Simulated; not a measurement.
# Mg5NiTe6: from a guess to a relaxed structure, part 2 of 3

Aim: relax a trial structure of Mg5NiTe6 and see where it ends.

DFT PBE, scalar-relativistic, plane waves, PAW. Earlier steps stand in the parts before.

### Step 3. Coarse relaxation

File input.yaml:

```yaml
crystal:
  lattice:
    - [4.41460704, 0.0, 0.0]
    - [-2.20730352, 3.82316184, 0.0]
    - [0.0, 0.0, 17.91948942]
  atoms:
    - { symbol: Mg, position: [0.0, 0.0, 0.83333333] }
    - { symbol: Mg, position: [0.0, 0.0, 0.16666667] }
    - { symbol: Mg, position: [0.0, 0.0, 0.0] }
    - { symbol: Mg, position: [0.0, 0.0, 0.33333333] }
    - { symbol: Mg, position: [0.0, 0.0, 0.66666667] }
    - { symbol: Ni, position: [0.0, 0.0, 0.5], spin: 2.0 }
    - { symbol: Te, position: [0.33333333, 0.66666667, 0.91666667] }
    - { symbol: Te, position: [0.33333333, 0.66666667, 0.25] }
    - { symbol: Te, position: [0.33333333, 0.66666667, 0.58333333] }
    - { symbol: Te, position: [0.66666667, 0.33333333, 0.08333333] }
    - { symbol: Te, position: [0.66666667, 0.33333333, 0.41666667] }
    - { symbol: Te, position: [0.66666667, 0.33333333, 0.75] }
basis:
  ecutwfc: 420
kpoints:
  mp_grid: { grid: [6, 6, 1] }
hamiltonian:
  xc: pbe
scf:
  occupations: { method: gaussian, width: 0.1 }
  lower_state_search: "off"
output:
  forces: true
  stress: true
  eigenvalues: true
  populations: true
magnetization:
  spin_polarized: true
relax:
  adjacent_minimum: "off"
  f_tol: 0.04
  max_steps: 70
  cell: { stress_tol: 0.4 }
```

The run is started by

```console
$ dft run input.yaml --threads 1 --pin off --max-ram 2560MiB --backend cpu --events-out ev --progress --plain --runs-dir out
```

The program printed:

```text
Warning: RAYON_NUM_THREADS=1 ignored (pool sized by the plan → 1); use --threads N
Engine: dft, x86_64-unknown-linux-gnu
Pseudopotentials: kind: paw
Pseudopotential: Mg, paw, valence charge 10, recommended cutoff 420 eV (normal), Mg.paw
Pseudopotential: Ni, paw, valence charge 18, recommended cutoff 420 eV (normal), Ni.paw
Pseudopotential: Te, paw, valence charge 16, recommended cutoff 420 eV (normal), Te.paw
Functional definition: PBE
  parameter kappa = 0.804
  parameter beta = 0.06672455060314922
  exchange = pbe_x(kappa = kappa, mu = beta*pi^2/3)
  correlation = pbe_c(beta = beta)
Crystal: 12 atoms, lattice volume = 302.441 Å³
Basis set: ecut = 420 eV, 5945 PW (Γ), exchange–correlation on 60×60×240 points (8 copies of the dense FFT grid, shifted against one another)
Bands: 100, of which v1, the nominal top of the filled ones, is band 82 counted from 1 (81 counted from 0)
Symmetry: 12 space group operations
Space group: P-3m1 (ITA 164), of the structure as read, at distance tolerance 6.7e-5 Å
Magnetic group: BNS 164.85 (UNI 1315), of the structure as read, at distance tolerance 6.7e-5 Å
k-points: 7 of 36
Non-local potential: Mg, projectors of the file, l = 0: 3, l = 1: 2, l = 2: 1
Non-local potential: Ni, projectors of the file, l = 0: 3, l = 1: 2, l = 2: 3, l = 3: 1
Non-local potential: Te, projectors of the file, l = 0: 2, l = 1: 2, l = 2: 2, l = 3: 2
PAW form: soft (Blöchl's): semilocal exchange-correlation on the pseudo side does not see the compensation charge
PAW one-centre angular grid: Mg, 110 points (default); XC on 64 Gauss nodes
PAW one-centre angular grid: Ni, 590 points (default); XC on 64 Gauss nodes
PAW one-centre angular grid: Te, 590 points (default); XC on 64 Gauss nodes
Initial density: superposition of atomic densities (chi_scale 0.1, normalization cell, long waves 29 % of neutral atoms (reshape's long-wave potential 1.29 eV rms, cloud 2.79 Å wide))
Starting moments: Σ|m| = 2 μB on 1 of 12 sites
Initial wavefunctions: pseudopotential atomic-orbital guess
Functional: x = pbe(κ = 0.804, μ = 0.2195149727645171), c = pbe(β = 0.06672455060314922)
SCF iter   1: F=—  HF=-57345.248884 eV  |F-HF|=—  |Δ(HF+E_count)|=         —  Δρ=3.15e-2 (↑1.87e-2 ↓3.15e-2)  dr2=8.98e0  dr2_m=1.34e0  M=1.741 μB ∫|m|=1.798 μB  β_m=0.30  ethr=3.10e-3  ⟨swp⟩=8.4  Hψ=5889  notcnv=0  defer=16
preconditioner: auto → Kerker (q_TF=auto, 2.464 Å⁻¹)  [metal: Δε(μ)=0.005 eV  Ē_g=8.057 eV  σ=0.100 eV  W_gap=0.03  n_scr=80 (ndim 8)  ℏωp=16.0 eV  f_vac=0.001  D(μ)=4.54/eV (n_scr^D=14)]
spin=Collinear: Kerker preconditioning applied to the charge; magnetization (m = ρ↑ − ρ↓) channel mixes plain (no charge-response kernel on spin).
SCF iter   2: F=—  HF=-57345.196144 eV  |F-HF|=—  |Δ(HF+E_count)|=   5.27e-2  Δρ=2.12e-2 (↑2.12e-2 ↓1.71e-2)  dr2=7.22e0  dr2_m=6.94e-1  M=1.923 μB ∫|m|=1.999 μB  β_m=0.30  ethr=3.10e-3  ⟨swp⟩=1.8  Hψ=1657  notcnv=0  defer=55
SCF iter   3: F=—  HF=-57345.190608 eV  |F-HF|=—  |Δ(HF+E_count)|=   5.54e-3  Δρ=3.35e-2 (↑1.47e-2 ↓3.35e-2)  dr2=4.10e0  dr2_m=1.46e0  M=1.930 μB ∫|m|=2.007 μB  β_m=0.30  ethr=3.10e-3  ⟨swp⟩=2.0  Hψ=1455  notcnv=0  defer=55
Mixer restart at iter 3: flushing history
spin-set hold released at iteration 3 (the charge has settled, or the pull on large starting moments outlasts its swing): the magnetisation degrees of freedom join the quasi-Newton model from the next iteration; the mixer history was flushed
SCF iter   4: F=—  HF=-57345.232600 eV  |F-HF|=—  |Δ(HF+E_count)|=   4.20e-2  Δρ=1.58e-2 (↑1.58e-2 ↓8.85e-3)  dr2=4.39e0  dr2_m=2.24e-1  M=1.992 μB ∫|m|=2.084 μB  β_m=0.34  ethr=2.50e-3  ⟨swp⟩=2.0  Hψ=1801  notcnv=0  defer=135
SCF iter   5: F=—  HF=-57345.253629 eV  |F-HF|=—  |Δ(HF+E_count)|=   2.10e-2  Δρ=2.60e-2 (↑6.62e-3 ↓2.60e-2)  dr2=3.00e0  dr2_m=6.50e-1  M=1.936 μB ∫|m|=2.023 μB  β_m=0.19  ethr=2.50e-3  ⟨swp⟩=2.0  Hψ=1537  notcnv=0  defer=134
SCF iter   6: F=—  HF=-57345.172530 eV  |F-HF|=—  |Δ(HF+E_count)|=   8.11e-2  Δρ=5.39e-3 (↑5.39e-3 ↓4.22e-3)  dr2=2.06e0  dr2_m=3.78e-2  M=2.000 μB ∫|m|=2.093 μB  β_m=0.29  ethr=1.83e-3  ⟨swp⟩=2.0  Hψ=1720  notcnv=0  defer=144
SCF iter   7: F=—  HF=-57345.047102 eV  |F-HF|=—  |Δ(HF+E_count)|=   1.25e-1  Δρ=2.48e-3 (↑1.69e-3 ↓2.48e-3)  dr2=6.18e-1  dr2_m=7.97e-3  M=1.994 μB ∫|m|=2.097 μB  β_m=0.38  ethr=1.25e-3  ⟨swp⟩=2.0  Hψ=1428  notcnv=0  defer=146
SCF iter   8: F=—  HF=-57344.998685 eV  |F-HF|=—  |Δ(HF+E_count)|=   4.84e-2  Δρ=3.54e-3 (↑1.88e-3 ↓3.54e-3)  dr2=1.97e-1  dr2_m=5.26e-3  M=1.961 μB ∫|m|=2.072 μB  β_m=0.54  ethr=3.77e-4  ⟨swp⟩=2.2  Hψ=1658  notcnv=0  defer=144
SCF iter   9: F=—  HF=-57344.990733 eV  |F-HF|=—  |Δ(HF+E_count)|=   7.95e-3  Δρ=1.93e-3 (↑7.35e-4 ↓1.93e-3)  dr2=4.39e-2  dr2_m=2.24e-3  M=1.943 μB ∫|m|=2.049 μB  β_m=0.77  ethr=1.20e-4  ⟨swp⟩=1.4  Hψ=1314  notcnv=0  defer=144
SCF iter  10: F=—  HF=-57344.990873 eV  |F-HF|=—  |Δ(HF+E_count)|=   1.40e-4  Δρ=3.23e-3 (↑8.44e-4 ↓3.23e-3)  dr2=4.86e-2  dr2_m=4.21e-3  M=1.934 μB ∫|m|=2.037 μB  β_m=0.88  ethr=2.68e-5  ⟨swp⟩=2.0  Hψ=1340  notcnv=0  defer=144
SCF iter  11: F=—  HF=-57344.988457 eV  |F-HF|=—  |Δ(HF+E_count)|=   2.42e-3  Δρ=1.10e-3 (↑1.85e-4 ↓1.10e-3)  dr2=5.72e-3  dr2_m=6.70e-4  M=1.943 μB ∫|m|=2.045 μB  β_m=0.94  ethr=2.68e-5  ⟨swp⟩=2.1  Hψ=1717  notcnv=0  defer=141
SCF iter  12: F=—  HF=-57344.988513 eV  |F-HF|=—  |Δ(HF+E_count)|=   5.58e-5  Δρ=9.24e-4 (↑2.42e-4 ↓9.24e-4)  dr2=4.03e-3  dr2_m=3.43e-4  M=1.943 μB ∫|m|=2.045 μB  β_m=0.94  ethr=3.49e-6  ⟨swp⟩=2.0  Hψ=1614  notcnv=0  defer=141
SCF iter  13: F=—  HF=-57344.988300 eV  |F-HF|=—  |Δ(HF+E_count)|=   2.13e-4  Δρ=4.33e-4 (↑1.16e-4 ↓4.33e-4)  dr2=1.13e-3  dr2_m=7.47e-5  M=1.941 μB ∫|m|=2.043 μB  β_m=0.97  ethr=2.46e-6  ⟨swp⟩=2.0  Hψ=1525  notcnv=0  defer=141
SCF iter  14: F=—  HF=-57344.988261 eV  |F-HF|=—  |Δ(HF+E_count)|=   3.90e-5  Δρ=2.79e-4 (↑6.66e-5 ↓2.79e-4)  dr2=4.53e-4  dr2_m=3.28e-5  M=1.941 μB ∫|m|=2.044 μB  β_m=0.98  ethr=6.90e-7  ⟨swp⟩=1.6  Hψ=1325  notcnv=0  defer=141
SCF iter  15: F=—  HF=-57344.988230 eV  |F-HF|=—  |Δ(HF+E_count)|=   3.10e-5  Δρ=5.96e-5 (↑1.49e-5 ↓5.96e-5)  dr2=2.40e-5  dr2_m=1.54e-6  M=1.942 μB ∫|m|=2.044 μB  β_m=0.99  ethr=2.76e-7  ⟨swp⟩=1.3  Hψ=1306  notcnv=0  defer=141
SCF iter  16: F=—  HF=-57344.988239 eV  |F-HF|=—  |Δ(HF+E_count)|=   9.45e-6  Δρ=4.49e-6 (↑4.19e-6 ↓4.49e-6)  dr2=6.20e-7  dr2_m=5.14e-9  M=1.942 μB ∫|m|=2.044 μB  β_m=0.98  ethr=1.46e-8  ⟨swp⟩=2.0  Hψ=1444  notcnv=0  defer=141
SCF iter  17: F=—  HF=-57344.988239 eV  |F-HF|=—  |Δ(HF+E_count)|=   7.31e-8  Δρ=1.89e-6 (↑1.89e-6 ↓1.89e-6)  dr2=1.06e-7  dr2_m=1.58e-10  M=1.942 μB ∫|m|=2.044 μB  β_m=0.99  ethr=3.78e-10  ⟨swp⟩=2.0  Hψ=2208  notcnv=0  defer=141
iter 18 did not close the SCF: its close was put off until two iterations running show no level that it waits for move by more than its bar (scf_convergence_deferred on its scf_iter line)
SCF iter  18: F=-57344.988239 eV  HF=-57344.988239 eV  |F-HF|=5.46e-9  |Δ(HF+E_count)|=  2.26e-10  Δρ=1.18e-6 (↑8.47e-7 ↓1.18e-6)  dr2=1.51e-8  dr2_m=1.15e-9  M=1.942 μB ∫|m|=2.044 μB  β_m=1.00  ethr=6.10e-11  ⟨swp⟩=12.7  Hψ=6746  notcnv=0
iter 19 did not close the SCF: its close was put off until two iterations running show no level that it waits for move by more than its bar (scf_convergence_deferred on its scf_iter line)
SCF iter  19: F=-57344.988239 eV  HF=-57344.988239 eV  |F-HF|=7.17e-9  |Δ(HF+E_count)|=   1.00e-9  Δρ=2.78e-7 (↑2.36e-7 ↓2.78e-7)  dr2=7.96e-9  dr2_m=2.26e-11  M=1.942 μB ∫|m|=2.044 μB  β_m=0.98  ethr=9.23e-12  ⟨swp⟩=1.6  Hψ=3442  notcnv=0
SCF iter  20: F=-57344.988239 eV  HF=-57344.988239 eV  |F-HF|=3.11e-8  |Δ(HF+E_count)|=   1.05e-9  Δρ=2.41e-6 (↑5.54e-7 ↓2.41e-6)  dr2=3.21e-8  dr2_m=2.50e-9  M=1.942 μB ∫|m|=2.044 μB  ethr=4.85e-12  ⟨swp⟩=1.2  Hψ=3699  notcnv=0
SCF 1 converged in 20 iterations: F = -57344.988239 eV  dr2 = 3.21e-8
relax step   1: F+E_penalty+E_count = -57344.98823927 eV  Δ(F+E_penalty+E_count) = +0.000e0 eV  max|allowed force component| = 9.627e-1 eV/Å  Δτ_max = 0.0000 Å  P = +0.948 GPa  Ω = 302.441 Å³  (20 SCF iters, dr2 threshold 1.00e-7 eV, accepted)
[... 19 lines left out ...]
relax step   2: F+E_penalty+E_count = -57345.89557430 eV  Δ(F+E_penalty+E_count) = -9.073e-1 eV  max|allowed force component| = 2.659e-1 eV/Å  Δτ_max = 0.1950 Å  P = -0.103 GPa  Ω = 306.876 Å³  energy of the carried Pulay correction = -5.354e-4 eV  (9 SCF iters, dr2 threshold 1.20e-6 eV, accepted)
[... 24 lines left out ...]
relax step   3: F+E_penalty+E_count = -57346.26186100 eV  Δ(F+E_penalty+E_count) = -3.663e-1 eV  max|allowed force component| = 8.255e-2 eV/Å  Δτ_max = 0.1233 Å  P = +0.180 GPa  Ω = 304.870 Å³  energy of the carried Pulay correction = -2.943e-4 eV  (14 SCF iters, dr2 threshold 1.20e-6 eV, accepted)
[... 14 lines left out ...]
relax step   4: F+E_penalty+E_count = -57346.27765200 eV  Δ(F+E_penalty+E_count) = -1.579e-2 eV  max|allowed force component| = 5.456e-2 eV/Å  Δτ_max = 0.0116 Å  P = +0.065 GPa  Ω = 305.431 Å³  energy of the carried Pulay correction = -3.618e-4 eV  (8 SCF iters, dr2 threshold 1.20e-6 eV, accepted)
[... 13 lines left out ...]
relax step   5: F+E_penalty+E_count = -57346.27859104 eV  Δ(F+E_penalty+E_count) = -9.390e-4 eV  max|allowed force component| = 1.078e-2 eV/Å  Δτ_max = 0.0084 Å  P = -0.004 GPa  Ω = 305.844 Å³  energy of the carried Pulay correction = -4.116e-4 eV  (7 SCF iters, dr2 threshold 1.86e-7 eV, accepted)
[... 16 lines left out ...]
relax step   6: F+E_penalty+E_count = -57346.28209884 eV  Δ(F+E_penalty+E_count) = -3.508e-3 eV  max|allowed force component| = 1.092e-2 eV/Å  Δτ_max = 0.0000 Å  P = +0.028 GPa  Ω = 305.844 Å³  stress off target by 7.84e-2 GPa  SCF on the basis re-selected at this cell (its energy is not comparable with the rows above)  (10 SCF iters)
basis re-selected at this cell: Δ(F+E_penalty+E_count) = -3.508e-3 eV, ΔP = +0.032 GPa vs the last step (what re-selecting the basis moved, of the pressure what is left beyond the Pulay correction that the steps carried, after the strain that the cell walked since its last selection, with what the two solves' SCF thresholds leave and, on support functions, any second-order correction that the steps lacked; it is no measure of the basis error at this ecutwfc). The dense FFT grid was sized anew with the basis: this SCF ran on 30×30×135 points, the steps before it on 30×30×120, so part of this shift can come from that change (see relax.cell in the input reference). This SCF's stress stands 7.84e-2 GPa from its target on what of the cell is left free (relax.cell.stress_tol is 4.00e-1 GPa) and its largest allowed force component is 1.09e-2 eV/Å (relax.f_tol is 4.00e-2 eV/Å): within both
SCF converged after 10 iterations
Magnetization: 1.9523 μB (82.9761 up, 81.0239 down)
Absolute magnetization: 2.0509 μB (∫|ρ↑−ρ↓|, with the PAW one-centre terms)
Spin contamination: 0.0084 ħ² per cell (⟨S²⟩ above its minimum at these occupations)
Per-site moments (μB) at R_I (Å): [(0.007005232219887071, 1.2285079340071934), (0.007005232219886668, 1.2285079340071938), (0.0018026427721536933, 1.2293222362745826), (0.034380256487590986, 1.2245298037380459), (0.03438025648759118, 1.2245298037380452), (1.0454515142734009, 1.1485801895803938), (0.008880495989807585, 1.2293222362745835), (0.03055344750889208, 1.2285079340071938), (0.18487968994205936, 1.1485801895803938), (0.008880495989807925, 1.2293222362745826), (0.18487968994205967, 1.1485801895803938), (0.030553447508892183, 1.2285079340071934)]
Free energy (F): -57346.282099 eV
Harris-Foulkes:  -57346.282099 eV  (|F-HF|=3.64e-11)
Internal energy: -57346.275849 eV  (E = F + TS)
E sigma→0 (E₀):  -57346.278974 eV
Entropy (-TS):   -0.006250 eV (-0.521 meV/atom)
Fermi energy:    8.778311 eV
--- Per-component energies (eV) ---
  E_band       = -3658.264093
  E_kinetic    = 1747.142295
  E_local      = -22577.333079  (includes V_loc(G=0)·N_el)
  E_nonlocal   = -738.939762
  E_hartree    = 10900.759860
  E_xc         = -975.858481
  E_vxc        = -922.099040  (∫ρ·V_xc dr)
  E_paw        = -31078.571267  (= ΣΔE_a)
  E_vpaw       = -2968.551546  (= ΣTr[D̂ρ^β])
  E_aug_tail   = -0.000654  (compensation charges beyond the density's cutoff)
  E_ewald      = -14623.474762
  E_smearing   = -0.006250  (= −TS)
  E_closure    = -0.000000  (closes the sum)
  Σ components = -57346.282099   (vs F -57346.282099, Δ=0.00e0)
--- Forces (eV/Å), atoms counted from 1 ---
  atom   1  Mg    -0.00000000    -0.00000000     0.00509902
  atom   2  Mg     0.00000000     0.00000000    -0.00509902
  atom   3  Mg     0.00000000     0.00000000     0.00000000
  atom   4  Mg     0.00000000    -0.00000000    -0.01091842
  atom   5  Mg     0.00000000     0.00000000     0.01091842
  atom   6  Ni     0.00000000     0.00000000     0.00000000
  atom   7  Te     0.00000000    -0.00000000    -0.00015238
  atom   8  Te     0.00000000    -0.00000000     0.00873737
  atom   9  Te    -0.00000000     0.00000000     0.00833356
  atom  10  Te     0.00000000     0.00000000     0.00015238
  atom  11  Te    -0.00000000     0.00000000    -0.00833356
  atom  12  Te     0.00000000     0.00000000    -0.00873737
  max |Σ_I F_I| component: 3.47e-18 eV/Å
--- Stress (GPa, compression-positive) ---
        0.002891       0.000000      -0.000000
        0.000000       0.002891      -0.000000
       -0.000000      -0.000000       0.078384
  P = ⅓ Tr σ = 0.0281 GPa (0.281 kbar)
--- Band table (eV; the first three rows and the last of 14) ---
  k-point 0 ↑: bands = ["-95.1752", "-67.9251", "-67.9114", "-67.9114", "-67.8003", "-67.8003", "-55.5862", "-55.5862", "-55.5430", "-34.6797", "-34.6797", "-34.6759", "-34.6661", "-34.6661", "-34.6661", "-34.6661", "-34.6621", "-34.6617", "-34.5577", "-34.5577", "-34.5577", "-34.5577", "-34.5468", "-34.5467", "-27.8864", "-27.8864", "-27.8853", "-27.8853", "-27.8707", "-27.8707", "-27.8653", "-27.8653", "-27.8579", "-27.8567", "-27.6175", "-27.6175", "-27.6175", "-27.6175", "-27.6135", "-27.6135", "-27.6106", "-27.6106", "-27.6097", "-27.6097", "-27.6052", "-27.6052", "-27.6052", "-27.6052", "-27.6048", "-27.6044", "-27.6027", "-27.6027", "-27.6026", "-27.6026", "-3.6980", "-3.1680", "-3.0531", "-2.5786", "-2.4673", "-2.0969", "3.2457", "4.1645", "4.3179", "5.1779", "5.1779", "6.1864", "6.5290", "6.5290", "6.6107", "6.9959", "7.6692", "7.6692", "7.7078", "7.7078", "7.8788", "7.8788", "7.8987", "7.8987", "8.0241", "8.0241", "8.4708", "8.6885", "8.6885", "10.1825", "11.0112", "11.0960", "11.1881", "11.3574", "11.3712", "13.1663", "13.1663", "13.2636", "13.2636", "13.4850", "13.4850", "13.5367", "13.5758", "13.5758", "13.6167", "13.6167"]
[... 3 lines left out ...]
--- Relaxed structure (5 steps of the walk, 5 accepted, 1 SCFs on fresh bases) ---
  F+E_penalty+E_count = -57346.28209884 eV   max|allowed force component| = 1.092e-2 eV/Å   (the final SCF, on the basis selected at the relaxed cell)
  cell:  # Å, volume = 305.8443 Å³
    - [4.210141343365915, -2.026620343130293e-33, 2.1416907947309565e-17]
    - [-2.1050706716829577, 3.6460893568780253, -1.0708453973654784e-17]
    - [8.693413753765156e-17, -2.570727239194323e-34, 19.92399308485077]
  atoms:
    - { symbol: Mg, position: [-1.9743058534324053e-18, 3.869104302821944e-34, 0.8267618697916247] }
    - { symbol: Mg, position: [1.974305853432407e-18, -4.694699796009988e-34, 0.17323813020837509] }
    - { symbol: Mg, position: [4.164759943536624e-35, 8.46585209116556e-35, 5.2436866966311716e-20] }
    - { symbol: Mg, position: [3.896444350519489e-18, -5.828144456149509e-34, 0.34630261181571814] }
    - { symbol: Mg, position: [-3.896444350519489e-18, 1.5182561188288646e-34, 0.6536973881842817] }
    - { symbol: Ni, position: [-1.5407439555097887e-33, -1.4622835430195039e-34, 0.5] }
    - { symbol: Te, position: [0.3333333333333333, 0.6666666666666666, 0.9134589675089884] }
    - { symbol: Te, position: [0.3333333333333333, 0.6666666666666666, 0.2596078005232739] }
    - { symbol: Te, position: [0.3333333333333333, 0.6666666666666666, 0.5681681632102031] }
    - { symbol: Te, position: [0.6666666666666665, 0.3333333333333333, 0.08654103249101146] }
    - { symbol: Te, position: [0.6666666666666665, 0.3333333333333333, 0.4318318367897968] }
    - { symbol: Te, position: [0.6666666666666665, 0.3333333333333333, 0.740392199476726] }
--- Löwdin populations: 12 sites ---
  site symbol       q [e]    m [muB]
     0     Mg      8.6563     0.0048
     1     Mg      8.6563     0.0048
     2     Mg      8.6532     0.0006
     3     Mg      8.6655     0.0191
     4     Mg      8.6655     0.0191
     5     Ni     17.4728     0.9887
     6     Te     17.1519     0.0122
     7     Te     17.1340     0.0433
     8     Te     16.7109     0.3837
     9     Te     17.1519     0.0122
    10     Te     16.7109     0.3837
    11     Te     17.1340     0.0433
  spilling = 0.007542 (of n_electrons = 164.000000)
```

Run time: 7.4 min. Hardware: 1 thread of Intel Xeon at 2.50GHz (Skylake/Cascade Lake), shared host; peak memory 0.88 GiB.

The steps of the relaxation:

```csv
step,energy from step 1 (eV/cell),largest force component (eV/Å),pressure (GPa),volume (Å³)
1,0.0000,0.9627,0.95,302.44
2,-0.9073,0.2659,-0.10,306.88
3,-1.2736,0.0826,0.18,304.87
4,-1.2894,0.0546,0.06,305.43
5,-1.2904,0.0108,0.00,305.84
6,-1.2939,0.0109,0.03,305.84
```

Step 1 is the start. Step 6 repeats the geometry before it on a plane-wave basis chosen anew for that cell, so its energy need not be comparable with the rows above.

|  | before | after | change |
| --- | --- | --- | --- |
| a (Å) | 4.415 | 4.210 | -4.6 % |
| b (Å) | 4.415 | 4.210 | -4.6 % |
| c (Å) | 17.919 | 19.924 | +11.2 % |
| volume (Å³/atom) | 25.20 | 25.49 | +1.1 % |
| shortest distance (Å) | 2.954 | 2.784 | -5.7 % |
| space group (0.01 Å) | P-3m1 | P-3m1 | same |

Forces and stress were held to the start's 12 operations: a distortion of lower symmetry was not tested.

By site:

```tsv
atom	moment in the atom's sphere (μB)	Löwdin electrons
Mg1	0.01	8.66
Mg2	0.01	8.66
Mg3	0.00	8.65
Mg4	0.03	8.67
Mg5	0.03	8.67
Ni6	1.05	17.47
Te7	0.01	17.15
Te8	0.03	17.13
Te9	0.18	16.71
Te10	0.01	17.15
Te11	0.18	16.71
Te12	0.03	17.13
```

The Löwdin counts miss 1.24 of the 164 electrons, which the atomic orbitals do not span, so they are no charges.

[end of part 2 of 3]
